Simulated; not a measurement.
# ScFeC2: one candidate structure, part 2 of 3

Aim: relax ScFeC2 from this start, layered alpha-NaFeO2 type (R-3m, No. 166), and see where it ends.

DFT PBE, scalar-relativistic, plane waves, PAW. The steps go on from the part before.

### Step 4. Full relaxation


The input, input.yaml:

```yaml
crystal:
  lattice:
    - [1.549031947, 0.8943340116, 4.8347293312]
    - [-1.549031947, 0.8943340116, 4.8347293312]
    - [0.0, -1.7886680232, 4.8347293312]
  atoms:
    - { symbol: Sc, position: [0.5, 0.5, 0.5] }
    - { symbol: Fe, position: [0.0, 0.0, 0.0], spin: 1.98 }
    - { symbol: C, position: [0.2635976648, 0.2635976648, 0.2635976648] }
    - { symbol: C, position: [0.7364023352, 0.7364023352, 0.7364023352] }
basis:
  ecutwfc: 420
kpoints:
  mp_grid: { grid: [18, 18, 18] }
hamiltonian:
  xc: pbe
scf:
  occupations: { method: gaussian, width: 0.1 }
output:
  forces: true
  stress: true
  eigenvalues: true
  populations: true
magnetization:
  spin_polarized: true
relax:
  adjacent_minimum: "off"
  f_tol: 0.01
  max_steps: 80
  cell: { stress_tol: 0.05 }
```

Command:

```sh
dft run input.yaml --threads 1 --pin off --max-ram 2560MiB --backend cpu --events-out ev --progress --plain --runs-dir out
```

Standard output:

```text
Warning: RAYON_NUM_THREADS=1 ignored (pool sized by the plan → 1); use --threads N
basis.fft_grid_basis auto: the FFT boxes are laid along the combinations [[1, 0, -1], [0, 1, -1], [0, 0, 1]] of the cell's own vectors, 3.098, 3.098 and 5.155 Å long. The dense box has 24×24×36 points. Along the cell's own vectors, as sized, it would have 36×36×36, 2.25 times as many. Of the 12 symmetry operations that the crystal satisfies within crystal.symmetry.tolerance (time reversal apart; of a slab, those that keep its plane) the dense box along the cell's own vectors carries 12, and the one as laid loses 8 of those. basis.fft_grid_basis: typed keeps the cell's own vectors: state it where this run's energies or levels are differenced outside the engine with another run's, or held beside a run that keeps those vectors.
Engine: dft, x86_64-unknown-linux-gnu
Pseudopotentials: kind: paw
Pseudopotential: Sc, paw, valence charge 11, recommended cutoff 420 eV (normal), Sc.paw
Pseudopotential: Fe, paw, valence charge 16, recommended cutoff 420 eV (normal), Fe.paw
Pseudopotential: C, paw, valence charge 4, recommended cutoff 420 eV (normal), C.paw
Functional definition: PBE
  parameter kappa = 0.804
  parameter beta = 0.06672455060314922
  exchange = pbe_x(kappa = kappa, mu = beta*pi^2/3)
  correlation = pbe_c(beta = beta)
Crystal: 4 atoms, lattice volume = 40.187 Å³
Basis set: ecut = 420 eV, 797 PW (Γ), FFT grids on a1−a3, a2−a3, a3, exchange–correlation on 48×48×72 points (8 copies of the dense FFT grid, shifted against one another)
Bands: 23, of which v1, the nominal top of the filled ones, is band 18 counted from 1 (17 counted from 0)
Symmetry: 12 space group operations
Space group: R-3m (ITA 166), of the structure as read, at distance tolerance 3.4e-5 Å
Magnetic group: BNS 166.97 (UNI 1327), of the structure as read, at distance tolerance 3.4e-5 Å
k-points: 580 of 5832
Non-local potential: Sc, projectors of the file, l = 0: 3, l = 1: 2, l = 2: 3, l = 3: 1
Non-local potential: Fe, projectors of the file, l = 0: 3, l = 1: 2, l = 2: 3, l = 3: 1
Non-local potential: C, projectors of the file, l = 0: 2, l = 1: 2, l = 2: 1
PAW form: soft (Blöchl's): semilocal exchange-correlation on the pseudo side does not see the compensation charge
PAW one-centre angular grid: Sc, 590 points (default); XC on 64 Gauss nodes
PAW one-centre angular grid: Fe, 590 points (default); XC on 64 Gauss nodes
PAW one-centre angular grid: C, 110 points (default); XC on 64 Gauss nodes
Initial density: superposition of atomic densities (chi_scale 0.1, normalization cell, long waves kept (reshape's long-wave potential 0.04 eV rms))
Starting moments: Σ|m| = 1.98 μB on 1 of 4 sites
Initial wavefunctions: pseudopotential atomic-orbital guess
Functional: x = pbe(κ = 0.804, μ = 0.2195149727645171), c = pbe(β = 0.06672455060314922)
SCF iter   1: F=—  HF=-7122.022342 eV  |F-HF|=—  |Δ(HF+E_count)|=         —  Δρ=1.27e-1 (↑1.05e-1 ↓1.27e-1)  dr2=2.61e1  dr2_m=1.53e-1  M=2.014 μB ∫|m|=2.219 μB  β_m=0.30  ethr=3.10e-3  ⟨swp⟩=3.6  Hψ=94995  notcnv=0
Mixer restart at iter 1: flushing history
preconditioner: auto → Kerker (q_TF=auto, 2.666 Å⁻¹)  [metal: Δε(μ)=0.001 eV  Ē_g=12.747 eV  σ=0.100 eV  W_gap=0.01  n_scr=16 (ndim 8)  ℏωp=29.3 eV  f_vac=0.000  D(μ)=2.28/eV (n_scr^D=28)]
spin=Collinear: Kerker preconditioning applied to the charge; magnetization (m = ρ↑ − ρ↓) channel mixes plain (no charge-response kernel on spin).
SCF iter   2: F=—  HF=-7118.021777 eV  |F-HF|=—  |Δ(HF+E_count)|=    4.00e0  Δρ=4.78e-2 (↑3.24e-2 ↓4.78e-2)  dr2=3.86e0  dr2_m=2.75e-1  M=2.190 μB ∫|m|=2.319 μB  β_m=0.35  ethr=3.10e-3  ⟨swp⟩=3.2  Hψ=66549  notcnv=0  defer=969
SCF iter   3: F=—  HF=-7117.385588 eV  |F-HF|=—  |Δ(HF+E_count)|=   6.36e-1  Δρ=2.82e-2 (↑2.82e-2 ↓1.98e-2)  dr2=1.00e0  dr2_m=1.10e-1  M=2.206 μB ∫|m|=2.340 μB  β_m=0.57  ethr=3.10e-3  ⟨swp⟩=2.2  Hψ=40585  notcnv=0  defer=973
SCF iter   4: F=—  HF=-7117.723421 eV  |F-HF|=—  |Δ(HF+E_count)|=   3.38e-1  Δρ=1.56e-2 (↑1.12e-2 ↓1.56e-2)  dr2=2.56e-1  dr2_m=2.61e-3  M=2.144 μB ∫|m|=2.291 μB  β_m=0.79  ethr=2.86e-3  ⟨swp⟩=2.2  Hψ=44455  notcnv=0  defer=920
SCF iter   5: F=—  HF=-7117.877920 eV  |F-HF|=—  |Δ(HF+E_count)|=         —  Δρ=9.77e-3 (↑5.54e-3 ↓9.77e-3)  dr2=2.57e-2  dr2_m=1.86e-2  M=2.012 μB ∫|m|=2.133 μB  β_m=0.79  ethr=7.33e-4  ⟨swp⟩=2.2  Hψ=46195  notcnv=0  defer=906
Mixer restart at iter 5: flushing history
SCF iter   6: F=—  HF=-7117.884111 eV  |F-HF|=—  |Δ(HF+E_count)|=   6.19e-3  Δρ=7.12e-3 (↑7.12e-3 ↓1.99e-3)  dr2=9.52e-3  dr2_m=5.50e-3  M=1.995 μB ∫|m|=2.110 μB  β_m=0.89  ethr=7.36e-5  ⟨swp⟩=2.1  Hψ=56087  notcnv=0  defer=891
SCF iter   7: F=—  HF=-7117.884126 eV  |F-HF|=—  |Δ(HF+E_count)|=   1.46e-5  Δρ=6.55e-3 (↑2.87e-3 ↓6.55e-3)  dr2=3.02e-2  dr2_m=1.37e-3  M=1.975 μB ∫|m|=2.083 μB  β_m=0.76  ethr=2.72e-5  ⟨swp⟩=2.0  Hψ=53693  notcnv=0  defer=890
SCF iter   8: F=—  HF=-7117.880738 eV  |F-HF|=—  |Δ(HF+E_count)|=   3.39e-3  Δρ=7.33e-4 (↑6.59e-4 ↓7.33e-4)  dr2=5.54e-4  dr2_m=8.31e-6  M=1.978 μB ∫|m|=2.082 μB  β_m=0.69  ethr=2.72e-5  ⟨swp⟩=2.0  Hψ=53796  notcnv=0  defer=890
SCF iter   9: F=—  HF=-7117.880830 eV  |F-HF|=—  |Δ(HF+E_count)|=   9.22e-5  Δρ=4.34e-4 (↑1.64e-4 ↓4.34e-4)  dr2=8.07e-5  dr2_m=1.57e-5  M=1.979 μB ∫|m|=2.084 μB  β_m=0.85  ethr=1.58e-6  ⟨swp⟩=2.2  Hψ=37741  notcnv=0  defer=884
SCF iter  10: F=—  HF=-7117.880878 eV  |F-HF|=—  |Δ(HF+E_count)|=   4.83e-5  Δρ=8.89e-5 (↑8.89e-5 ↓8.53e-5)  dr2=1.10e-5  dr2_m=3.98e-7  M=1.983 μB ∫|m|=2.087 μB  β_m=0.92  ethr=2.31e-7  ⟨swp⟩=2.1  Hψ=36612  notcnv=0  defer=882
SCF iter  11: F=—  HF=-7117.880878 eV  |F-HF|=—  |Δ(HF+E_count)|=   5.72e-7  Δρ=6.23e-5 (↑1.77e-5 ↓6.23e-5)  dr2=1.99e-6  dr2_m=2.38e-7  M=1.983 μB ∫|m|=2.087 μB  β_m=0.96  ethr=3.14e-8  ⟨swp⟩=2.1  Hψ=35805  notcnv=0  defer=880
SCF iter  12: F=—  HF=-7117.880878 eV  |F-HF|=—  |Δ(HF+E_count)|=   7.50e-8  Δρ=1.49e-5 (↑1.39e-5 ↓1.49e-5)  dr2=2.43e-7  dr2_m=4.61e-9  M=1.983 μB ∫|m|=2.086 μB  β_m=0.97  ethr=5.70e-9  ⟨swp⟩=1.6  Hψ=31210  notcnv=0  defer=880
SCF iter  13: F=—  HF=-7117.880878 eV  |F-HF|=—  |Δ(HF+E_count)|=   3.01e-8  Δρ=5.60e-6 (↑1.69e-6 ↓5.60e-6)  dr2=2.16e-8  dr2_m=2.29e-9  M=1.983 μB ∫|m|=2.087 μB  β_m=0.99  ethr=6.95e-10  ⟨swp⟩=2.2  Hψ=37201  notcnv=0  defer=880
SCF iter  14: F=-7117.880878 eV  HF=-7117.880878 eV  |F-HF|=2.71e-8  |Δ(HF+E_count)|=   2.75e-9  Δρ=5.98e-6 (↑2.14e-6 ↓5.98e-6)  dr2=2.91e-8  dr2_m=1.64e-9  M=1.983 μB ∫|m|=2.087 μB  ethr=6.17e-11  ⟨swp⟩=5.2  Hψ=84564  notcnv=0
SCF 1 converged in 14 iterations: F = -7117.880878 eV  dr2 = 2.91e-8
relax step   1: F+E_penalty+E_count = -7117.88087762 eV  Δ(F+E_penalty+E_count) = +0.000e0 eV  max|allowed force component| = 3.510e-2 eV/Å  Δτ_max = 0.0000 Å  P = -0.173 GPa  Ω = 40.187 Å³  (14 SCF iters, dr2 threshold 1.00e-7 eV, accepted)
[... 16 lines left out ...]
relax step   2: F+E_penalty+E_count = -7117.88099399 eV  Δ(F+E_penalty+E_count) = -1.164e-4 eV  max|allowed force component| = 1.221e-2 eV/Å  Δτ_max = 0.0011 Å  P = -0.138 GPa  Ω = 40.180 Å³  energy of the carried Pulay correction = +1.131e-5 eV  (9 SCF iters, dr2 threshold 1.95e-7 eV, accepted)
[... 15 lines left out ...]
relax step   3: F+E_penalty+E_count = -7117.88106097 eV  Δ(F+E_penalty+E_count) = -6.698e-5 eV  max|allowed force component| = 1.703e-3 eV/Å  Δτ_max = 0.0006 Å  P = +0.000 GPa  Ω = 40.154 Å³  energy of the carried Pulay correction = +5.744e-5 eV  (11 SCF iters, dr2 threshold 5.69e-8 eV, accepted)
[... 11 lines left out ...]
relax step   4: F+E_penalty+E_count = -7117.88100566 eV  Δ(F+E_penalty+E_count) = +5.531e-5 eV  max|allowed force component| = 1.678e-3 eV/Å  Δτ_max = 0.0000 Å  P = -0.001 GPa  Ω = 40.154 Å³  stress off target by 1.02e-2 GPa  SCF on the basis re-selected at this cell (its energy is not comparable with the rows above)  (7 SCF iters)
basis re-selected at this cell: Δ(F+E_penalty+E_count) = +5.531e-5 eV, ΔP = -0.001 GPa vs the last step (what re-selecting the basis moved, of the pressure what is left beyond the Pulay correction that the steps carried, after the strain that the cell walked since its last selection, with what the two solves' SCF thresholds leave and, on support functions, any second-order correction that the steps lacked; it is no measure of the basis error at this ecutwfc). This SCF's stress stands 1.02e-2 GPa from its target on what of the cell is left free (relax.cell.stress_tol is 5.00e-2 GPa) and its largest allowed force component is 1.68e-3 eV/Å (relax.f_tol is 1.00e-2 eV/Å): within both
SCF converged after 7 iterations
Magnetization: 1.9728 μB (18.4864 up, 16.5136 down)
Absolute magnetization: 2.0808 μB (∫|ρ↑−ρ↓|, with the PAW one-centre terms)
Spin contamination: 0.0921 ħ² per cell (⟨S²⟩ above its minimum at these occupations)
Per-site moments (μB) at R_I (Å): [(0.002199347056622617, 0.9387378145998095), (1.7553317017039514, 0.8468980133078476), (0.024540513146627464, 0.8468980133078476), (0.024540513146627047, 0.8468980133078479)]
Free energy (F): -7117.881006 eV
Harris-Foulkes:  -7117.881006 eV  (|F-HF|=1.82e-12)
Internal energy: -7117.866530 eV  (E = F + TS)
E sigma→0 (E₀):  -7117.873768 eV
Entropy (-TS):   -0.014476 eV (-3.619 meV/atom)
Fermi energy:    14.479758 eV
--- Per-component energies (eV) ---
  E_band       = -331.814066
  E_kinetic    = 788.741457
  E_local      = -3343.264798  (includes V_loc(G=0)·N_el)
  E_nonlocal   = 348.266240
  E_hartree    = 1348.304930
  E_xc         = -320.705868
  E_vxc        = -403.407031  (∫ρ·V_xc dr)
  E_paw        = -2514.417554  (= ΣΔE_a)
  E_vpaw       = -418.760674  (= ΣTr[D̂ρ^β])
  E_aug_tail   = 0.000852  (compensation charges beyond the density's cutoff)
  E_ewald      = -3424.791788
  E_smearing   = -0.014476  (= −TS)
  E_closure    = 0.000000  (closes the sum)
  Σ components = -7117.881006   (vs F -7117.881006, Δ=0.00e0)
--- Forces (eV/Å), atoms counted from 1 ---
  atom   1  Sc    -0.00000000     0.00000000     0.00000000
  atom   2  Fe     0.00000000     0.00000000     0.00000000
  atom   3  C     -0.00000000    -0.00000000     0.00167753
  atom   4  C      0.00000000     0.00000000    -0.00167753
  max |Σ_I F_I| component: 9.25e-18 eV/Å
--- Stress (GPa, compression-positive) ---
        0.003001       0.000000      -0.000000
        0.000000       0.003001      -0.000000
       -0.000000      -0.000000      -0.010154
  P = ⅓ Tr σ = -0.0014 GPa (-0.014 kbar)
--- Band table (eV; the first three rows and the last of 1160) ---
  k-point 0 ↑: bands = ["-74.2488", "-40.3403", "-40.3403", "-40.1079", "-33.5896", "-12.4294", "-11.9874", "-11.9874", "1.2298", "5.6088", "8.4027", "9.8666", "9.8666", "11.9408", "11.9408", "13.1220", "15.6059", "15.6059", "15.8501", "15.8501", "16.4817", "18.2057", "18.2057"]
  k-point 1 ↑: bands = ["-74.2487", "-40.3415", "-40.3406", "-40.1078", "-33.5870", "-12.4253", "-12.0071", "-11.9916", "1.2903", "5.5724", "8.4714", "9.8769", "9.8955", "11.9107", "11.9152", "13.1179", "15.0617", "15.4599", "15.9252", "15.9622", "16.7432", "18.2139", "18.2861"]
  k-point 2 ↑: bands = ["-74.2484", "-40.3448", "-40.3414", "-40.1073", "-33.5795", "-12.4136", "-12.0634", "-12.0034", "1.4684", "5.4767", "8.6611", "9.9003", "9.9800", "11.8086", "11.8450", "13.0883", "14.3697", "15.1804", "15.6965", "16.1575", "17.0598", "18.1707", "18.4752"]
  k-point 579 ↓: bands = ["-72.1076", "-38.1887", "-38.1887", "-38.1398", "-33.5873", "-12.4483", "-11.9867", "-11.9867", "2.0935", "3.9870", "11.0234", "11.0234", "11.3146", "12.9977", "13.8986", "13.8986", "13.9200", "13.9200", "15.9596", "17.7253", "17.9936", "17.9936", "18.8851"]
--- Relaxed structure (3 steps of the walk, 3 accepted, 1 SCFs on fresh bases) ---
  F+E_penalty+E_count = -7117.88100566 eV   max|allowed force component| = 1.678e-3 eV/Å   (the final SCF, on the basis selected at the relaxed cell)
  cell:  # Å, volume = 40.1536 Å³
    - [1.5477447191866642, 0.8935908302592419, 4.838777252521746]
    - [-1.5477447191866642, 0.8935908302592419, 4.838777252521746]
    - [-5.453871287746463e-35, -1.7871816605184845, 4.838777252521746]
  atoms:
    - { symbol: Sc, position: [0.5, 0.5, 0.5] }
    - { symbol: Fe, position: [1.2636877848570844e-36, 1.2636877848570844e-36, -2.9423268292307855e-36] }
    - { symbol: C, position: [0.26372092547582915, 0.26372092547582915, 0.26372092547582915] }
    - { symbol: C, position: [0.736279074524171, 0.736279074524171, 0.7362790745241709] }
--- Löwdin populations: 4 sites ---
  site symbol       q [e]    m [muB]
     0     Sc     10.3302     0.0013
     1     Fe     15.1457     1.8404
     2      C      4.7003     0.0635
     3      C      4.7003     0.0635
  spilling = 0.003529 (of n_electrons = 35.000000)
```

It took 4.2 min on 1 thread of Oxide Virtual Turin-like (Zen 5), shared host; peak memory 1.1 GiB.

Step by step:

```
step  E - E(step 1) (eV/cell)  largest force component (eV/Å)  pressure (GPa)  volume (Å³)
   1                   0.0000                          0.0351           -0.17        40.19
   2                  -0.0001                          0.0122           -0.14        40.18
   3                  -0.0002                          0.0017            0.00        40.15
   4                  -0.0001                          0.0017            0.00        40.15
```

Step 1 is the start. Step 4 repeats the geometry before it on a plane-wave basis chosen anew for that cell, so its energy need not be comparable with the rows above.

Lengths and angles in the start's conventional setting:

|  | before | after | change |
| --- | --- | --- | --- |
| a (Å) | 3.098 | 3.095 | -0.1 % |
| b (Å) | 3.098 | 3.095 | -0.1 % |
| c (Å) | 14.504 | 14.516 | +0.1 % |
| volume (Å³/atom) | 10.05 | 10.04 | -0.1 % |
| shortest distance (Å) | 2.055 | 2.053 | -0.1 % |
| space group (0.01 Å) | R-3m | R-3m | same |

Forces and stress were held to the start's 12 operations: a distortion of lower symmetry was not tested.

Per atom:

```tsv
atom	moment in the atom's sphere (μB)	Löwdin electrons
Sc1	0.00	10.33
Fe2	1.76	15.15
C3	0.02	4.70
C4	0.02	4.70
```

[end of part 2 of 3]
